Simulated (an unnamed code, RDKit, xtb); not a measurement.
# C3H10OSSi: which of the isomers drawn lies lowest?

Which of a sample of isomers of C3H10OSSi is the most stable in the gas at 298.15 K, and what are its properties? The sample is small against all isomers, and the most stable one of this formula need not be in it.

Plan: many cheap relaxations first (GFN2-xTB), then density-functional screening, relaxation at B3LYP-D3(BJ)/def2-SVP, vibrations (at GFN2-xTB) and a final energy. The numbers are computed, not measured.

## (1) Possible bonding patterns

Isomers were taken from a list of plausible structures; this is a sample, not all of them. That gives 8 candidates.

```
label             SMILES     spin
 c084        C[SiH2]OCCS  singlet
 c361        CCCS[SiH2]O  singlet
 c498      CC[Si@H](O)SC  singlet
 c583        CCO[SiH2]SC  singlet
 c875  CS[C@H](C)O[SiH3]  singlet
 c877        CCOCS[SiH3]  singlet
 c880        COCC[SiH2]S  singlet
 c977    CC(C)[Si@H](O)S  singlet
```

Candidates are built by distance geometry, with a force field where one applies, in up to four conformers (letters a to d).

## (2) First filter: tight binding

All 29 starts are relaxed the same way. One of them, c880c (taken from a list of plausible isomers, embedded by distance geometry and MMFF94), in full:

File start.xyz:

```xyz
16
c880c
C     -1.107417     2.291499    -0.571855
C     -0.264696     0.148801    -0.676013
C      0.096850    -0.262103     0.764301
O     -1.394913     0.925186    -0.749026
S     -0.306173    -1.940952     3.567018
Si    -1.117190    -1.410587     1.595885
H     -0.455568     2.664963    -1.362084
H     -2.069582     2.899467    -0.634014
H     -0.648145     2.509133     0.415359
H     -0.464831    -0.794330    -1.226555
H      0.560802     0.604350    -1.181391
H      0.213511     0.645676     1.381004
H      1.090482    -0.717518     0.734050
H     -1.246668    -2.639205     0.856680
H     -2.401278    -0.730979     1.861528
H     -1.328065    -2.736650     3.916134
```

Command:

```bash
$ xtb start.xyz --gfn 2 --opt
```

The log of the run, cut to the lines that bear on the results:

```text
* xtb version 6.7.1
[...]
          :  # basis functions                  46          :
[...]
          :  # electrons                        38          :
[...]
          :  Hamiltonian                  GFN2-xTB          :
[...]
          :  net charge                          0          :
          :  unpaired electrons                  0          :
[...]
   *** convergence criteria satisfied after 12 iterations ***
[...]
   *** GEOMETRY OPTIMIZATION CONVERGED AFTER 28 ITERATIONS ***
[...]
   *** convergence criteria satisfied after 3 iterations ***
[...]
         ::                     SUMMARY                     ::
         :::::::::::::::::::::::::::::::::::::::::::::::::::::
         :: total energy             -20.579675411270 Eh    ::
         :: gradient norm              0.000457854745 Eh/a0 ::
         :: HOMO-LUMO gap              4.986264129132 eV    ::
         ::.................................................::
         :: SCC energy               -20.772665697179 Eh    ::
         :: -> isotropic ES            0.040683353577 Eh    ::
         :: -> anisotropic ES          0.001456030991 Eh    ::
         :: -> anisotropic XC          0.000991086401 Eh    ::
         :: -> dispersion             -0.010993543186 Eh    ::
         :: repulsion energy           0.192990285909 Eh    ::
         :: add. restraining           0.000000000000 Eh    ::
         :: total charge               0.000000000000 e     ::
         :::::::::::::::::::::::::::::::::::::::::::::::::::::
[...]
        19        2.0000           -0.3744490             -10.1893 (HOMO)
        20                         -0.1912071              -5.2030 (LUMO)
[...]
     #   Z          covCN         q      C6AA      α(0)
     1   6          3.648     0.042    20.195     6.457
     2   6          3.749     0.078    19.348     6.274
     3   6          3.700    -0.162    23.816     6.979
     4   8          1.704    -0.327    19.479     5.959
     5  16          1.797    -0.421   159.714    21.271
     6  14          3.643     0.513    97.256    18.911
     7   1          0.924     0.034     2.528     2.486
     8   1          0.925     0.058     2.221     2.331
     9   1          0.924     0.031     2.578     2.511
    10   1          0.924     0.037     2.489     2.467
    11   1          0.923     0.018     2.768     2.602
    12   1          0.924     0.031     2.576     2.510
    13   1          0.925     0.038     2.481     2.463
    14   1          0.920    -0.057     4.265     3.230
[...]
     #   Z sym  total        # sym  WBO       # sym  WBO       # sym  WBO
 ---------------------------------------------------------------------------
     1   6      3.950 --     4      0.995     8      0.980     9      0.979
                             7      0.977
     2   6      3.948 --     3      1.026     4      0.978    10      0.977
                            11      0.969
     3   6      3.981 --     2      1.026    12      0.981    13      0.979
                             6      0.872
     4   8      2.100 --     1      0.995     2      0.978
     5  16      2.028 --    16      0.965     6      0.946
     6  14      3.634 --     5      0.946    14      0.885    15      0.883
                             3      0.872
     7   1      0.999 --     1      0.977
     8   1      0.997 --     1      0.980
     9   1      0.999 --     1      0.979
[...]
molecular dipole:
                 x           y           z       tot (Debye)
 q only:       -0.450       0.524      -0.374
   full:       -0.294       0.882      -0.803       3.122
molecular quadrupole (traceless):
[...]
          | TOTAL ENERGY              -20.579675411270 Eh   |
          | GRADIENT NORM               0.000457854745 Eh/α |
          | HOMO-LUMO GAP               4.986264129132 eV   |
           -------------------------------------------------
[...]
```

Hardware: 4 threads of Arm Neoverse V1, shared host.

## (3) What the search left

29 of the 29 relaxations converged. 29 distinct structures remain, the lowest 22 here:

```
label  start       SMILES after     spin  energy (kcal/mol)
c361c  drawn        CCCS[SiH2]O  singlet                0.0
c361d  drawn        CCCS[SiH2]O  singlet                0.2
c361a  drawn        CCCS[SiH2]O  singlet                1.4
c361b  drawn        CCCS[SiH2]O  singlet                2.3
c977a  drawn    CC(C)[Si@H](O)S  singlet                5.0
c583b  drawn        CCO[SiH2]SC  singlet                5.2
c977b  drawn    CC(C)[Si@H](O)S  singlet                5.4
c583a  drawn        CCO[SiH2]SC  singlet                5.8
c977c  drawn    CC(C)[Si@H](O)S  singlet                6.7
c498a  drawn      CC[Si@H](O)SC  singlet               10.8
c498b  drawn      CC[Si@H](O)SC  singlet               11.0
c498c  drawn      CC[Si@H](O)SC  singlet               11.5
c498d  drawn      CC[Si@H](O)SC  singlet               12.9
c875a  drawn  CS[C@H](C)O[SiH3]  singlet               15.5
c875b  drawn  CS[C@H](C)O[SiH3]  singlet               17.6
c875d  drawn  CS[C@H](C)O[SiH3]  singlet               17.7
c875c  drawn  CS[C@H](C)O[SiH3]  singlet               18.1
c084a  drawn        C[SiH2]OCCS  singlet               24.6
c084b  drawn        C[SiH2]OCCS  singlet               25.4
c084c  drawn        C[SiH2]OCCS  singlet               25.4
c084d  drawn        C[SiH2]OCCS  singlet               25.8
c877b  drawn        CCOCS[SiH3]  singlet               34.2
```

## (4) Screening with a density functional

A choice of the minima (the low ones first, few conformers of a pattern, up to a cap) and the lowest that fell apart get a single point at r2SCAN-D4/def2-SVP on the tight-binding geometry, and one at HF/STO-3G for comparison. The lowest singlets are also tried as triplets at the same geometry (label ending in t). Within 30 kcal/mol but not screened, among others: c361a, c361b, c977c, c498c, c498d, c875d, c875c, c084c, c084d. The first, c361c:

File input.yaml:

```yaml
crystal:
  periodic: [false, false, false]
  atoms:
    - {symbol: C, position_ang: [-0.044834, 2.406607, -1.042590]}
    - {symbol: C, position_ang: [-0.358451, 1.142842, -0.250186]}
    - {symbol: C, position_ang: [0.844063, 0.695849, 0.563826]}
    - {symbol: O, position_ang: [0.434872, -3.739702, 0.919560]}
    - {symbol: S, position_ang: [0.485349, -0.764750, 1.594759]}
    - {symbol: Si, position_ang: [0.460131, -2.332165, 0.127189]}
    - {symbol: H, position_ang: [0.232991, 3.217894, -0.373511]}
    - {symbol: H, position_ang: [-0.913315, 2.716881, -1.618268]}
    - {symbol: H, position_ang: [0.779841, 2.231266, -1.730392]}
    - {symbol: H, position_ang: [-0.650307, 0.343028, -0.934722]}
    - {symbol: H, position_ang: [-1.195573, 1.327496, 0.426262]}
    - {symbol: H, position_ang: [1.143356, 1.473899, 1.266082]}
    - {symbol: H, position_ang: [1.690287, 0.454386, -0.079337]}
    - {symbol: H, position_ang: [1.675368, -2.175655, -0.665863]}
    - {symbol: H, position_ang: [-0.761959, -2.321921, -0.658390]}
    - {symbol: H, position_ang: [0.767599, -3.822597, 1.810601]}
basis:
  gaussian:
    orbitals: def2-SVP
hamiltonian:
  xc: r2scan
  dispersion: d4
scf:
  lower_state_search: "off"
```

Command:

```bash
$ dft run input.yaml --threads 4 --pin off --max-ram 7830MiB --events-out events.jsonl --progress --plain --runs-dir runs
```

The log of the run, cut to the lines that bear on the results:

```text
Warning: RAYON_NUM_THREADS=4 ignored (pool sized by the plan → 4); use --threads N
Functional definition: r2SCAN
  name "r2SCAN"
[...]
1598 factors; their error is unknown
[...]
mean field -24021.53872409 eV, -882.7752657264 hartree, gradient 2.4e-6 eV, S^2 0.000000; 0 other end points of the search recorded, 0 dependent functions left out
reference -24021.53873588 eV, -882.7752661600 hartree; 33, 33 occupied and 109, 109 virtual orbitals, 1598 factors
Total energy: -24021.63627070 eV, -882.7788504982 hartree
Checks for a lower state left out: stability, starts, cluster_reference, orbital_swaps, neighbouring_geometries, increment
```

Run time: 2.7 s. Hardware: 4 threads of Arm Neoverse V1, shared host; peak memory 0.19 GiB.

Relative energies in kcal/mol, each column from its lowest structure that stays in one piece:

```
 label             SMILES     spin  GFN2-xTB  HF/STO-3G  r2SCAN-D4/def2-SVP
 c977b    CC(C)[Si@H](O)S  singlet       5.4        3.1                 0.0
 c977a    CC(C)[Si@H](O)S  singlet       5.0        3.2                 1.3
 c498a      CC[Si@H](O)SC  singlet      10.8        0.0                 4.8
 c498b      CC[Si@H](O)SC  singlet      11.0        1.6                 6.0
 c361d        CCCS[SiH2]O  singlet       0.2       11.9                14.9
 c361c        CCCS[SiH2]O  singlet       0.0       11.6                15.3
 c583a        CCO[SiH2]SC  singlet       5.8        7.8                21.0
 c583b        CCO[SiH2]SC  singlet       5.2        6.9                22.9
 c084a        C[SiH2]OCCS  singlet      24.6       17.0                33.8
 c084b        C[SiH2]OCCS  singlet      25.4       18.7                34.7
 c875a  CS[C@H](C)O[SiH3]  singlet      15.5       24.4                44.1
 c875b  CS[C@H](C)O[SiH3]  singlet      17.6       25.1                45.8
c498at      CC[Si@H](O)SC  triplet         –          –               136.0
c977bt    CC(C)[Si@H](O)S  triplet         –          –               142.6
```

Measured from c977b, GFN2-xTB misplaces c875a by 34 kcal/mol against r2SCAN-D4/def2-SVP, so minima dropped on its energies alone could hide the lowest isomer.

## (5) Relaxing the best candidates

3 candidates are relaxed at B3LYP-D3(BJ)/def2-SVP (chosen among the lowest in one piece, one conformer a pattern). The first, c977b:

File input.yaml:

```yaml
crystal:
  periodic: [false, false, false]
  atoms:
    - symbol: C
      position_ang: [-0.469832, -1.031268, -1.401157]
    - symbol: C
      position_ang: [-0.732091, -0.529092, 0.015847]
    - symbol: C
      position_ang: [0.487654, -0.791302, 0.899417]
    - symbol: O
      position_ang: [0.109230, 2.082469, -0.561505]
    - symbol: S
      position_ang: [-1.767332, 2.079637, 1.919207]
    - symbol: Si
      position_ang: [-1.215348, 1.310556, -0.026394]
    - symbol: H
      position_ang: [0.350472, -0.477868, -1.851310]
    - symbol: H
      position_ang: [-1.350272, -0.905710, -2.026475]
    - symbol: H
      position_ang: [-0.205219, -2.087577, -1.388940]
    - symbol: H
      position_ang: [-1.572853, -1.100070, 0.424678]
    - symbol: H
      position_ang: [1.344312, -0.223948, 0.542232]
    - symbol: H
      position_ang: [0.291195, -0.511854, 1.933086]
    - symbol: H
      position_ang: [0.747453, -1.848851, 0.880056]
    - symbol: H
      position_ang: [-2.395891, 1.602133, -0.826049]
    - symbol: H
      position_ang: [0.198495, 3.032776, -0.541087]
    - symbol: H
      position_ang: [-0.646240, 1.735543, 2.534568]
basis:
  gaussian: {orbitals: def2-SVP}
relax: {f_tol: 0.006}
scf: {lower_state_search: off}
hamiltonian: {xc: {name: B3LYP}, dispersion: d3bj}
```

Command:

```bash
$ dft run input.yaml --threads 4 --pin off --max-ram 7830MiB --events-out events.jsonl --progress --plain --runs-dir runs
```

The log of the run, cut to the lines that bear on the results:

```text
Warning: RAYON_NUM_THREADS=4 ignored (pool sized by the plan → 4); use --threads N
[...]
Functional definition: B3LYP
  name "B3LYP"
[...]
1532 factors; integrals over basis functions are off by at most 3.3e-4 eV
[...]
mean field -24027.69217682 eV, -883.0014009433 hartree, gradient 2.0e-6 eV, S^2 0.000000; 0 other end points of the search recorded, 0 dependent functions left out
[...]
reference -24027.69244131 eV, -883.0014106632 hartree; 33, 33 occupied and 109, 109 virtual orbitals, 1532 factors
relax step   1: F+E_penalty+E_count = -24028.42882730 eV  Δ(F+E_penalty+E_count) = +0.000e0 eV  max|allowed force component| = 1.285e0 eV/Å  Δτ_max = 0.0000 Å  (15 SCF iters, accepted)
[...]
relax step   4: F+E_penalty+E_count = -24028.53468884 eV  Δ(F+E_penalty+E_count) = -1.341e-3 eV  max|allowed force component| = 4.907e-1 eV/Å  Δτ_max = 0.1071 Å  (18 SCF iters, accepted)
[...]
Atom 7 at    -1.304896    -0.838908    -2.092288 Å, force     0.000064    -0.000028    -0.000253 eV/Å
Atom 8 at    -0.212032    -2.083723    -1.442477 Å, force    -0.000022     0.000021    -0.000013 eV/Å
Atom 9 at    -1.615465    -1.059353     0.391087 Å, force     0.000205     0.000023    -0.000004 eV/Å
Atom 10 at     1.351888    -0.250579     0.636414 Å, force    -0.000137     0.000196    -0.000171 eV/Å
Atom 11 at     0.225246    -0.535367     1.988229 Å, force    -0.000003     0.000064     0.000035 eV/Å
Atom 12 at     0.714688    -1.884264     0.940046 Å, force    -0.000065    -0.000073    -0.000058 eV/Å
Atom 13 at    -2.451280     1.535251    -0.775393 Å, force     0.000002    -0.000197     0.000210 eV/Å
Atom 14 at     0.074633     3.060296    -0.639479 Å, force     0.000423    -0.001373    -0.000280 eV/Å
Atom 15 at    -0.509600     1.766629     2.515036 Å, force     0.000099     0.000056    -0.000039 eV/Å
Dipole moment:     0.144811     0.002382    -0.071260 e Å
Checks for a lower state left out: stability, starts, cluster_reference, orbital_swaps, neighbouring_geometries, increment
```

It took 36 s on 4 threads of Arm Neoverse V1, shared host; peak memory 0.37 GiB.

Energy change by step (eV): 0.0000, -0.0854, -0.1045, -0.1059, -0.1169, -0.1184, -0.1195, -0.1199, -0.1201, -0.1202, -0.1202, -0.1203, -0.1203, -0.1203.

After the run. Bond lengths: C1–C2 1.538 Å, C2–C3 1.535 Å, C2–Si6 1.882 Å, O4–Si6 1.672 Å, S5–Si6 2.164 Å, C1–H7 1.102 Å, C1–H8 1.102 Å, C1–H9 1.103 Å, C2–H10 1.106 Å, C3–H11 1.102 Å, C3–H12 1.102 Å, C3–H13 1.103 Å, Si6–H14 1.492 Å, O4–H15 0.965 Å, S5–H16 1.354 Å. Some angles: C1–C2–C3 111.8°, C1–C2–Si6 110.2°, C3–C2–Si6 112.1°, C2–Si6–O4 105.4°, C2–Si6–S5 113.4°, O4–Si6–S5 111.6°, C1–C2–H10 108.7°, C3–C2–H10 108.6°, Si6–C2–H10 105.1°, C2–C1–H7 110.9°.

## (6) Ranking at B3LYP-D3(BJ)/def2-SVP

| label | spin | r2SCAN-D4/def2-SVP (kcal/mol) | B3LYP-D3(BJ)/def2-SVP, relaxed (kcal/mol) | time |
| --- | --- | --- | --- | --- |
| c977b | singlet | 0.0 | 0.0 | 36 s |
| c498a | singlet | 4.8 | 4.4 | 23 s |
| c361d | singlet | 14.9 | 12.7 | 50 s |

c977b: Bond lengths: C1–C2 1.538 Å, C2–C3 1.535 Å, C2–Si6 1.882 Å, O4–Si6 1.672 Å, S5–Si6 2.164 Å, C1–H7 1.102 Å, C1–H8 1.102 Å, C1–H9 1.103 Å, C2–H10 1.106 Å, C3–H11 1.102 Å, C3–H12 1.102 Å, C3–H13 1.103 Å, Si6–H14 1.492 Å, O4–H15 0.965 Å, S5–H16 1.354 Å. Some angles: C1–C2–C3 111.8°, C1–C2–Si6 110.2°, C3–C2–Si6 112.1°, C2–Si6–O4 105.4°, C2–Si6–S5 113.4°, O4–Si6–S5 111.6°, C1–C2–H10 108.7°, C3–C2–H10 108.6°, Si6–C2–H10 105.1°, C2–C1–H7 110.9°.

c498a: Bond lengths: C1–C2 1.535 Å, C3–S5 1.842 Å, C2–Si6 1.879 Å, O4–Si6 1.677 Å, S5–Si6 2.151 Å, C1–H7 1.102 Å, C1–H8 1.102 Å, C1–H9 1.102 Å, C2–H10 1.104 Å, C2–H11 1.105 Å, Si6–H12 1.486 Å, O4–H13 0.965 Å, C3–H14 1.098 Å, C3–H15 1.099 Å, C3–H16 1.099 Å. Some angles: C1–C2–Si6 113.2°, C3–S5–Si6 99.1°, C2–Si6–O4 112.6°, C2–Si6–S5 106.5°, O4–Si6–S5 111.1°, C1–C2–H10 110.9°, C1–C2–H11 110.6°, Si6–C2–H10 108.0°, Si6–C2–H11 108.1°, C2–C1–H7 111.4°.

c361d: Bond lengths: C1–C2 1.526 Å, C2–C3 1.528 Å, C3–S5 1.853 Å, O4–Si6 1.665 Å, S5–Si6 2.156 Å, C1–H7 1.101 Å, C1–H8 1.103 Å, C1–H9 1.101 Å, C2–H10 1.105 Å, C2–H11 1.104 Å, C3–H12 1.101 Å, C3–H13 1.100 Å, Si6–H14 1.495 Å, Si6–H15 1.484 Å, O4–H16 0.965 Å. Some angles: C1–C2–C3 114.3°, C2–C3–S5 114.8°, C3–S5–Si6 100.5°, O4–Si6–S5 109.7°, C1–C2–H10 109.9°, C1–C2–H11 110.0°, C3–C2–H10 107.4°, C3–C2–H11 109.1°, C2–C1–H7 110.9°, C2–C1–H8 111.1°.

## (7) Harmonic analysis of the finalists

The lowest few in one piece go on as finalists. In this search the thermal terms come from GFN2-xTB at its own nearest minimum. The first, c977b:

File start.xyz:

```xyz
16
c977b
C     -0.442837    -1.005008    -1.425705
C     -0.724745    -0.526895     0.008257
C      0.455806    -0.812057     0.947094
O      0.111693     2.096236    -0.641434
S     -1.714478     2.050776     1.967088
Si    -1.203931     1.292710     0.005594
H      0.419042    -0.470169    -1.855894
H     -1.304896    -0.838908    -2.092288
H     -0.212032    -2.083723    -1.442477
H     -1.615465    -1.059353     0.391087
H      1.351888    -0.250579     0.636414
H      0.225246    -0.535367     1.988229
H      0.714688    -1.884264     0.940046
H     -2.451280     1.535251    -0.775393
H      0.074633     3.060296    -0.639479
H     -0.509600     1.766629     2.515036
```

Command:

```bash
$ xtb start.xyz --gfn 2 --ohess tight
```

The log of the run, cut to the lines that bear on the results:

```text
* xtb version 6.7.1
[...]
          :  # basis functions                  46          :
[...]
          :  # electrons                        38          :
[...]
          :  Hamiltonian                  GFN2-xTB          :
[...]
          :  net charge                          0          :
          :  unpaired electrons                  0          :
[...]
   *** convergence criteria satisfied after 13 iterations ***
[...]
   *** GEOMETRY OPTIMIZATION CONVERGED AFTER 9 ITERATIONS ***
[...]
   *** convergence criteria satisfied after 3 iterations ***
[...]
         ::                     SUMMARY                     ::
         :::::::::::::::::::::::::::::::::::::::::::::::::::::
         :: total energy             -20.634661321392 Eh    ::
         :: gradient norm              0.000294036038 Eh/a0 ::
         :: HOMO-LUMO gap              5.315852155326 eV    ::
         ::.................................................::
         :: SCC energy               -20.851080245530 Eh    ::
         :: -> isotropic ES            0.048037903651 Eh    ::
         :: -> anisotropic ES          0.003137329293 Eh    ::
         :: -> anisotropic XC          0.005788479766 Eh    ::
         :: -> dispersion             -0.011438924459 Eh    ::
         :: repulsion energy           0.216418924138 Eh    ::
         :: add. restraining           0.000000000000 Eh    ::
         :: total charge               0.000000000000 e     ::
         :::::::::::::::::::::::::::::::::::::::::::::::::::::
[...]
        19        2.0000           -0.3728013             -10.1444 (HOMO)
        20                         -0.1774477              -4.8286 (LUMO)
[...]
molecular dipole:
                 x           y           z       tot (Debye)
 q only:        0.437       0.156      -0.578
   full:        0.660      -0.102      -0.752       2.555
molecular quadrupole (traceless):
[...]
          | TOTAL ENERGY              -20.634661321414 Eh   |
          | TOTAL ENTHALPY            -20.499559118516 Eh   |
          | TOTAL FREE ENERGY         -20.545087518886 Eh   |
          | GRADIENT NORM               0.000294141286 Eh/α |
[...]
```

## (8) Thermal terms of the finalists

As xtb prints them, at 298.15 K, with its own treatment of low modes:

| label | SMILES | spin | lowest mode (cm⁻¹) | zero-point (kcal/mol) | G − E (kcal/mol) |
| --- | --- | --- | --- | --- | --- |
| c977b | CC(C)[Si@H](O)S | singlet | 36 | 77.9 | 56.2 |
| c498a | CC[Si@H](O)SC | singlet | 48 | 78.9 | 56.6 |
| c361d | CCCS[SiH2]O | singlet | 37 | 78.4 | 56.6 |

(Continued in part 2 of 2.)
